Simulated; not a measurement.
Runs of the program on HfGe. The structure is hexagonal, space group P-6m2 (No. 187). Conventional cell: a = 3.934 Å, b = 3.934 Å, c = 3.510 Å, α = 90.00°, β = 90.00°, γ = 120.00°. Around Hf (site symmetry -6m2) lie 3 Ge at 2.27 Å. Ge (site symmetry -6m2) is surrounded by 3 Hf at 2.27 Å. The cell was built by a generator and needn't be a form met in nature.

| task | level | cell | cutoff (eV) | points for each segment of the path | gap on the mesh (eV) | pressure (GPa) | relaxed volume (Å³/atom) |
| --- | --- | --- | --- | --- | --- | --- | --- |
| single point | r2SCAN50 | as given | 500 | - | 1.69 | 41.8 | - |
| relaxation of cell and atoms | HF | relaxed | 420 | - | (b) | 0.0 | 33.29 |
| single point | HF | as given | 420 | - | 4.02 | (a) | - |
| band structure | HSE03 | as given | 420 | 4 | none | 38.2 | - |
| single point | PBE0 | as given | 420 | - | none | 37.9 | - |
| band structure | HSEsol | as given | 420 | 4 | none | 35.4 | - |
| relaxation of cell and atoms | PBEsol0 | relaxed | 420 | - | none | 0.0 | 27.51 |
| single point | PBEsol0 | as given | 420 | - | none | 35.1 | - |

Alike in all rows: potentials or basis built-in PAW; no spin polarisation; k mesh 4 × 4 × 4; smearing fermi-dirac 0.05 eV; the mesh is coarse, so values aren't converged.

Question: Estimate the missing entries.

Answer: (a) 54.6; (b) 4.85.

Caveats: all runs use coarse meshes; the PAW data sets come from PBE, with cores solved anew for the run's functional, which leaves a small shift of forces and pressure; the thresholds are loose for stress (some runs); the pressure on the cell as given is tens of GPa (some runs); spin-orbit coupling is left out, which moves the levels of the heavy elements (some runs); the volume moved by over 15 % (some runs); the plane-wave basis is chosen anew once the cell has moved, so the energies of steps on either side of that aren't comparable (some runs); so large a pressure means that the cell lies far from this level's equilibrium, or that cutoff or potentials fall short (some runs).

A k mesh can miss the band edges, and the runs leave out spin-orbit coupling on Ge, Hf.

A gap of «none» marks a metal or a gap under the smearing width.

Time and hardware: 8 timed runs behind this (inputs of 2 atoms) needed 12 s to 3.6 min of wall time each (median 26 s), on one NVIDIA H100 GPU, with 2 threads of AMD EPYC 7R13 (Zen 3). Of these: PBE0 single point, 12 s; HSE03 band structure, 23 s; r2SCAN50 single point, 25 s; HSEsol band structure, 28 s; PBEsol0 cell relaxation, 1.8 min; HF cell relaxation, 3.6 min. The times give a sense of scale, and aren't a controlled comparison. The hosts were shared, and the program was a development build.
